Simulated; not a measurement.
# CH₅AlSSi: geometry optimisation

The task: find the minimum of CH₅AlSSi nearest to the start.

Program: an electronic-structure code. Level of theory: RKS PBE-D4/def2-SVP. These are calculated values, not measurements.

## Step 1: Where the work starts

SMILES `[CH2]1[AlH][SiH2]S1`, 9 atoms, charge 0, spin multiplicity 1.

Atoms are counted from 1 here; the program's logs count them from 0.

Bond lengths: C1–Al2 1.978 Å, C1–S4 1.879 Å, C1–H5 1.106 Å, C1–H6 1.108 Å, Al2–Si3 2.393 Å, Al2–S4 2.506 Å, Al2–H7 1.594 Å, Si3–S4 2.256 Å, Si3–H8 1.506 Å, Si3–H9 1.510 Å. Angles: Al2–C1–S4 81.0°, Al2–C1–H5 122.8°, Al2–C1–H6 118.4°, S4–C1–H5 110.9°, S4–C1–H6 107.7°, H5–C1–H6 110.5°, C1–Al2–Si3 86.1°, C1–Al2–S4 47.8°, C1–Al2–H7 130.1°, Si3–Al2–S4 54.8°, Si3–Al2–H7 135.6°, S4–Al2–H7 127.0°, Al2–Si3–S4 65.2°, Al2–Si3–H8 125.5°, Al2–Si3–H9 125.8°, S4–Si3–H8 105.9°, S4–Si3–H9 109.7°, H8–Si3–H9 108.2° and more.

As a file:

```
C    -0.3325    1.3581   -0.3984
Al    1.1296    0.4405    0.5670
Si    0.0935   -1.5983   -0.1379
S    -1.3408    0.0327    0.4713
H    -0.4597    1.2945   -1.4953
H    -0.6759    2.3424   -0.0237
H     1.9766    0.9094    1.8332
H    -0.2161   -2.7745    0.7508
H    -0.1746   -2.0049   -1.5670
```

## Step 2: Relaxation

The input, input.yaml:

```yaml
crystal:
  periodic: [false, false, false]
  atoms:
    - { symbol: C, position_ang: [-0.332539, 1.358082, -0.398449] }
    - { symbol: Al, position_ang: [1.129553, 0.44045, 0.567021] }
    - { symbol: Si, position_ang: [0.093495, -1.598258, -0.137909] }
    - { symbol: S, position_ang: [-1.340829, 0.032718, 0.471266] }
    - { symbol: H, position_ang: [-0.459686, 1.294515, -1.495282] }
    - { symbol: H, position_ang: [-0.675882, 2.34243, -0.023728] }
    - { symbol: H, position_ang: [1.976645, 0.909446, 1.833192] }
    - { symbol: H, position_ang: [-0.216127, -2.774539, 0.75083] }
    - { symbol: H, position_ang: [-0.174629, -2.004853, -1.56696] }
basis:
  gaussian: { orbitals: def2-SVP }
hamiltonian:
  xc: pbe
  dispersion: d4
output:
  forces: true
relax:
  f_tol: 0.003
  max_steps: 120
```

Started as:

```console
$ dft run input.yaml --threads 1 --pin off --max-ram 2560MiB --backend cpu --events-out ev --progress --plain --runs-dir out
```

The program printed:

```text
Warning: RAYON_NUM_THREADS=1 ignored (pool sized by the plan → 1); use --threads N
The last accepted step is kept in <dir> (removed where the run ends without a failure and the disk answers)
Engine: dft, x86_64-unknown-linux-gnu
Functional definition: PBE
  parameter kappa = 0.804
  parameter beta = 0.06672455060314922
  exchange = pbe_x(kappa = kappa, mu = beta*pi^2/3)
  correlation = pbe_c(beta = beta)
1042 factors; their error is unknown
mean field evaluation 1: about -26398.3639 eV, gradient 5.2e1 eV
mean field evaluation 2: about -26376.1405 eV, gradient 9.0e1 eV
mean field evaluation 4: about -26405.4347 eV, gradient 8.0e0 eV
mean field evaluation 8: about -26405.6736 eV, gradient 2.3e-1 eV
mean field evaluation 16: about -26405.6010 eV, gradient 2.1e-4 eV
mean field -26405.60098648 eV, -970.3879378941 hartree, gradient 5.4e-5 eV, S^2 0.000000; 0 other end points of the search recorded, 0 dependent functions left out
the calculation of the forces begins
reference -26405.60102505 eV, -970.3879393113 hartree; 27, 27 occupied and 66, 66 virtual orbitals, 1042 factors
relax step   1: F+E_penalty+E_count = -26405.84700230 eV  Δ(F+E_penalty+E_count) = +0.000e0 eV  max|allowed force component| = 1.422e-2 eV/Å  Δτ_max = 0.0000 Å  (27 SCF iters, accepted)
these checks for a lower state are left out or cut short: starts, cluster_reference, orbital_swaps, neighbouring_geometries, increment
1042 factors; their error is unknown
mean field -26405.60110929 eV, -970.3879424072 hartree, gradient 1.2e-5 eV, S^2 0.000000; 0 other end points of the search recorded, 0 dependent functions left out
the calculation of the forces begins
reference -26405.60114787 eV, -970.3879438248 hartree; 27, 27 occupied and 66, 66 virtual orbitals, 1042 factors
relax step   2: F+E_penalty+E_count = -26405.84707237 eV  Δ(F+E_penalty+E_count) = -7.006e-5 eV  max|allowed force component| = 6.541e-3 eV/Å  Δτ_max = 0.0041 Å  (22 SCF iters, accepted)
these checks for a lower state are left out or cut short: starts, cluster_reference, orbital_swaps, neighbouring_geometries, increment
1042 factors; their error is unknown
mean field -26405.60112448 eV, -970.3879429652 hartree, gradient 1.3e-5 eV, S^2 0.000000; 0 other end points of the search recorded, 0 dependent functions left out
the calculation of the forces begins
reference -26405.60116305 eV, -970.3879443828 hartree; 27, 27 occupied and 66, 66 virtual orbitals, 1042 factors
relax step   3: F+E_penalty+E_count = -26405.84708269 eV  Δ(F+E_penalty+E_count) = -1.033e-5 eV  max|allowed force component| = 1.980e-3 eV/Å  Δτ_max = 0.0012 Å  (21 SCF iters, accepted)
1042 factors; their error is unknown
mean field evaluation 32: about -26405.6011 eV, gradient 1.3e-5 eV
mean field -26405.60112448 eV, -970.3879429652 hartree, gradient 1.3e-5 eV, S^2 0.000000; 1 other end points of the search recorded, 0 dependent functions left out
the calculation of the forces begins
reference -26405.60116305 eV, -970.3879443828 hartree; 27, 27 occupied and 66, 66 virtual orbitals, 1042 factors
Total energy: -26405.84712127 eV, -970.3969831805 hartree
Atom 0 at    -0.332691     1.358804    -0.400086 Å, force    -0.001293    -0.000680    -0.000648 eV/Å
Atom 1 at     1.129300     0.440786     0.567217 Å, force     0.001558    -0.001079     0.001980 eV/Å
Atom 2 at     0.093674    -1.598792    -0.136275 Å, force     0.000066     0.000429     0.000708 eV/Å
Atom 3 at    -1.340765     0.032914     0.469121 Å, force    -0.001246    -0.001006    -0.001234 eV/Å
Atom 4 at    -0.462546     1.298115    -1.496823 Å, force     0.000291     0.000818     0.000321 eV/Å
Atom 5 at    -0.677554     2.341798    -0.022854 Å, force     0.000443     0.001600     0.000662 eV/Å
Atom 6 at     1.979918     0.906628     1.833508 Å, force     0.000111     0.000563    -0.001601 eV/Å
Atom 7 at    -0.217728    -2.774937     0.751921 Å, force    -0.000005    -0.000049    -0.000113 eV/Å
Atom 8 at    -0.171607    -2.005325    -1.565747 Å, force     0.000076    -0.000595    -0.000075 eV/Å
Dipole moment:     0.183501     0.066787    -0.186881 e Å
```

It took 8.1 s on 1 thread of Intel Xeon 6975P-C (Granite Rapids), shared host; peak memory 0.17 GiB.

Energy and force along the way:

| step | energy from step 1 (eV) | largest force component (eV/Å) |
| --- | --- | --- |
| 1 | 0.0000 | 0.0142 |
| 2 | -0.0001 | 0.0065 |
| 3 | -0.0001 | 0.0020 |

Bond lengths before and after, largest changes first:

| bond | before (Å) | after (Å) | change (Å) |
| --- | --- | --- | --- |
| Al2–H7 | 1.594 | 1.595 | +0.001 |
| C1–Al2 | 1.978 | 1.979 | +0.001 |
| Si3–S4 | 2.256 | 2.255 | -0.000 |
| Al2–S4 | 2.506 | 2.505 | -0.000 |
| Al2–Si3 | 2.393 | 2.393 | +0.000 |
| C1–H6 | 1.108 | 1.108 | +0.000 |
| Si3–H9 | 1.510 | 1.510 | -0.000 |
| Si3–H8 | 1.506 | 1.506 | -0.000 |

## Step 3: Summary of results

| quantity | value |
| --- | --- |
| energy gained | 0.0001 eV |
| root mean square move | 0.003 Å |
| dipole moment | 1.30 D |

What this shows: Bond lengths: C1–Al2 1.979 Å, C1–S4 1.879 Å, C1–H5 1.106 Å, C1–H6 1.108 Å, Al2–Si3 2.393 Å, Al2–S4 2.505 Å, Al2–H7 1.595 Å, Si3–S4 2.255 Å, Si3–H8 1.506 Å, Si3–H9 1.510 Å. Angles: Al2–C1–S4 81.0°, Al2–C1–H5 123.1°, Al2–C1–H6 118.4°, S4–C1–H5 110.9°, S4–C1–H6 107.6°, H5–C1–H6 110.5°, C1–Al2–Si3 86.1°, C1–Al2–S4 47.8°, C1–Al2–H7 130.3°, Si3–Al2–S4 54.8°, Si3–Al2–H7 135.5°, S4–Al2–H7 127.2°, Al2–Si3–S4 65.1°, Al2–Si3–H8 125.6°, Al2–Si3–H9 125.7°, S4–Si3–H8 106.0°, S4–Si3–H9 109.7°, H8–Si3–H9 108.2° and more. No frequencies were computed here.
